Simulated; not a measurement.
# BrGeH5N2: atomisation energy

How much energy holds BrGeH5N2 together? A script is to give an atomisation energy; the system is BrGeH5N2. SMILES: [NH2][GeH]([NH2])[Br].

Program: the Python package of the program. Level of theory: PBE/def2-SVP. These are calculated values, not measurements.

## (1) The system

Bond lengths: N1–Ge2 1.797 Å, Ge2–N3 1.854 Å, Ge2–Br4 2.312 Å, N1–H5 1.079 Å, N1–H6 1.070 Å, Ge2–H7 1.580 Å, N3–H8 1.088 Å, N3–H9 1.101 Å. Angles: N1–Ge2–N3 108.7°, N1–Ge2–Br4 111.0°, N1–Ge2–H7 109.5°, N3–Ge2–Br4 109.9°, N3–Ge2–H7 110.0°, Br4–Ge2–H7 107.7°, Ge2–N1–H5 109.6°, Ge2–N1–H6 111.0°, H5–N1–H6 104.2°, Ge2–N3–H8 104.8°, Ge2–N3–H9 107.6°, H8–N3–H9 102.5°.

No structure file is read: the coordinates are typed or built in the script.

## (2) The script

brgeh5n2_tae.py reads:

```python
"""Energy to split BrGeH5N2 into its atoms."""

from collections import Counter

import dft as az

SETTINGS = {
    "basis": "def2-SVP",
    "functional": "pbe",
}


def energy_of(molecule, charge=0, unpaired=0):
    calc = (
        molecule.calculation()
        .basis(gaussian=SETTINGS["basis"])
        .functional(SETTINGS["functional"])
    )
    if charge:
        calc = calc.charge(charge)
    if unpaired:
        calc = calc.spin("collinear", total=unpaired)
    return calc.run(threads=1, pin="off").report["free_energy_ev"]


def main() -> None:
    geometry_ang = [
        ("N", (-1.0038, 1.097, -0.56)),
        ("Ge", (0.2085, -0.2145, -0.3627)),
        ("N", (-0.0438, -1.0155, 1.2905)),
        ("Br", (0.0038, -1.7924, -2.0401)),
        ("H", (-0.8536, 1.5887, -1.5092)),
        ("H", (-0.8532, 1.871, 0.1633)),
        ("H", (1.6631, 0.3949, -0.4528)),
        ("H", (0.7863, -1.7116, 1.3908)),
        ("H", (0.1812, -0.264, 2.063)),
    ]
    system = az.Crystal.molecule()
    for symbol, xyz in geometry_ang:
        system = system.atom(symbol, xyz)

    # Hund ground states
    unpaired = {"N": 3, "Ge": 2, "Br": 1, "H": 1}
    counts = Counter(site.symbol for site in system.cartesian_sites)
    atom_energy = {s: energy_of(az.Crystal.molecule().atom(s, (0, 0, 0)), 0, unpaired[s]) for s in counts}
    whole = energy_of(system, 0, 0)
    for s, e in atom_energy.items():
        print(f"{s:2s} x{counts[s]}  {e:14.5f} eV")
    print(f"BrGeH5N2: {whole:.5f} eV")
    split = sum(counts[s] * e for s, e in atom_energy.items()) - whole
    print(f"atomisation energy (no zero-point term): {96.485332 * split:.1f} kJ/mol, {split / sum(counts.values()):.3f} eV an atom")


if __name__ == "__main__":
    main()
```

## (3) What the engine is handed

The package turns the script's settings into the engine's input (first run):

```yaml
crystal:
  periodic: [false, false, false]
  atoms:
    - { symbol: "N", position_ang: [0.0, 0.0, 0.0] }
basis:
  gaussian:
    orbitals: def2-SVP
hamiltonian:
  xc: pbe
magnetization:
  spin_polarized: true
  initial_magnetization: 3.0
```

## (4) Running it

Launch:

```
python brgeh5n2_tae.py
```

What it wrote:

```text
N  x2     -1482.11110 eV
Ge x1    -56500.11843 eV
Br x1    -70025.97898 eV
H  x5       -13.56840 eV
BrGeH5N2: -129586.72123 eV
atomisation energy (no zero-point term): 2755.6 kJ/mol, 3.173 eV an atom
```

Run time: 5.4 s. Hardware: 1 thread of Arm Neoverse V1, shared host; peak memory 0.22 GiB.

## (5) Inputs of later runs

The engine's inputs for some of the other runs:

Run 3, against run 1:

```diff
@@ -4 +4 @@
-    - { symbol: "N", position_ang: [0.0, 0.0, 0.0] }
+    - { symbol: Br, position_ang: [0.0, 0.0, 0.0] }
@@ -12 +12 @@
-  initial_magnetization: 3.0
+  initial_magnetization: 1.0
```

Run 4, against run 1:

```diff
@@ -4 +4 @@
-    - { symbol: "N", position_ang: [0.0, 0.0, 0.0] }
+    - { symbol: H, position_ang: [0.0, 0.0, 0.0] }
@@ -12 +12 @@
-  initial_magnetization: 3.0
+  initial_magnetization: 1.0
```

Run 5, against run 1:

```diff
@@ -4 +4,9 @@
-    - { symbol: "N", position_ang: [0.0, 0.0, 0.0] }
+    - { symbol: "N", position_ang: [-1.0038, 1.097, -0.56] }
+    - { symbol: Ge, position_ang: [0.2085, -0.2145, -0.3627] }
+    - { symbol: "N", position_ang: [-0.0438, -1.0155, 1.2905] }
+    - { symbol: Br, position_ang: [0.0038, -1.7924, -2.0401] }
+    - { symbol: H, position_ang: [-0.8536, 1.5887, -1.5092] }
+    - { symbol: H, position_ang: [-0.8532, 1.871, 0.1633] }
+    - { symbol: H, position_ang: [1.6631, 0.3949, -0.4528] }
+    - { symbol: H, position_ang: [0.7863, -1.7116, 1.3908] }
+    - { symbol: H, position_ang: [0.1812, -0.264, 2.063] }
@@ -10,3 +17,0 @@
-magnetization:
-  spin_polarized: true
-  initial_magnetization: 3.0
```

## (6) What each run gave

The 5 runs, in the order started:

| run | system | unpaired or total moment | energy (eV) | <S²> | SCF cycles | CPU time (s) |
| --- | --- | --- | --- | --- | --- | --- |
| 1 | N | 3 | -1482.1111 | 3.75 | 9 | 0.1 |
| 2 | Ge | 2 | -56500.1184 | 2.00 | 32 | 0.76 |
| 3 | Br | 1 | -70025.9790 | 0.75 | 30 | 0.65 |
| 4 | H | 1 | -13.5684 | 0.75 | 6 | 0.04 |
| 5 | BrGeH5N2 | not set | -129586.7212 | 0.00 | 19 | 3.3 |

Totals carry meaning only in balanced differences at one level of theory.

## (7) Summary of results

| quantity | value |
| --- | --- |
| atomisation energy, no zero point | 2755.6 kJ/mol |
| runs compared | 5 |

What this shows: Zero-point motion and spin-orbit terms of the atoms are left out, and both would lower it. 2755.6 kJ/mol from the electronic energies, without the zero-point term. What to keep in mind:
- The geometry is a force-field or estimated start, not a minimum of this method, and the basis set is short of its limit. All parts are taken at fixed geometry, without zero-point energy.
- This functional overbinds, so such energies come out a few per cent too high (LDA far more).
- The spin-orbit lowering of heavy atoms is left out.
